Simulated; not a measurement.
# CH6AlFS: the cost of one run

Method: PBE0-D4, def2-SVP first, then def2-TZVP; program: unnamed code, Gaussian basis.

152 further runs of the same task are left out: 152 set aside as unsound or not needed. Runs told in other sessions of the task aren't counted.

## 1. Where the work starts

The guess: 10 atoms, charge 0, spin multiplicity 1.

Atoms are counted from 1 here; the program's logs count them from 0.

Bond lengths: Al1–S2 2.328 Å, Al1–C3 1.969 Å, Al1–F4 1.655 Å, Al1–H5 1.857 Å, Al1–H6 1.749 Å, S2–H7 1.331 Å, C3–H8 1.095 Å, C3–H9 1.094 Å, C3–H10 1.094 Å. Angles: S2–Al1–C3 114.3°, S2–Al1–F4 104.1°, S2–Al1–H5 49.2°, S2–Al1–H6 86.2°, C3–Al1–F4 129.4°, C3–Al1–H5 125.0°, C3–Al1–H6 114.4°, F4–Al1–H5 104.8°, F4–Al1–H6 99.2°, H5–Al1–H6 37.0°, Al1–S2–H7 91.0°, Al1–C3–H8 113.4°, Al1–C3–H9 110.8°, Al1–C3–H10 112.2°, H8–C3–H9 106.2°, H8–C3–H10 106.8°, H9–C3–H10 107.0°.

Geometry (Å):

```xyz
10

Al    0.09590   -0.03240    0.48750
S     1.61240    1.35970   -0.59940
C    -1.56220   -0.36970   -0.51960
F     0.29760    0.32440    2.09050
H     1.81000   -0.36510   -0.14340
H     1.30700   -1.28420    0.32590
H     2.15490    1.71370    0.56300
H    -1.93020    0.50940   -1.05840
H    -1.40850   -1.14740   -1.27290
H    -2.37690   -0.70840    0.12690
```

Distances that are to change: Al1–H6 1.75 Å, S2–H5 1.79 Å, Al1–S2 2.33 Å, H5–H6 1.15 Å.

## 2. Relaxing the guess with the reacting distances held

File hold/in.yaml:

```yaml
crystal:
  periodic: [false, false, false]
  atoms:
    - {symbol: Al, position_ang: [0.095900, -0.032400, 0.487500]}
    - {symbol: S, position_ang: [1.612400, 1.359700, -0.599400]}
    - {symbol: C, position_ang: [-1.562200, -0.369700, -0.519600]}
    - {symbol: F, position_ang: [0.297600, 0.324400, 2.090500]}
    - {symbol: H, position_ang: [1.810000, -0.365100, -0.143400]}
    - {symbol: H, position_ang: [1.307000, -1.284200, 0.325900]}
    - {symbol: H, position_ang: [2.154900, 1.713700, 0.563000]}
    - {symbol: H, position_ang: [-1.930200, 0.509400, -1.058400]}
    - {symbol: H, position_ang: [-1.408500, -1.147400, -1.272900]}
    - {symbol: H, position_ang: [-2.376900, -0.708400, 0.126900]}
basis:
  gaussian: {orbitals: def2-SVP}
hamiltonian: {xc: pbe0, dispersion: d4}
relax: {f_tol: 0.04, max_steps: 150, escape_saddle: false, constraints: [{distance: [0, 5]}, {distance: [1, 4]}, {distance: [0, 1]}, {distance: [4, 5]}]}
```

Run with:

```sh
$ dft run in.yaml --threads 4 --pin off --events-out ev --progress --plain --max-ram 9574MiB
```

**Question.** How long does this run take on 4 threads of Arm Neoverse V2, shared host?

About 15 s.
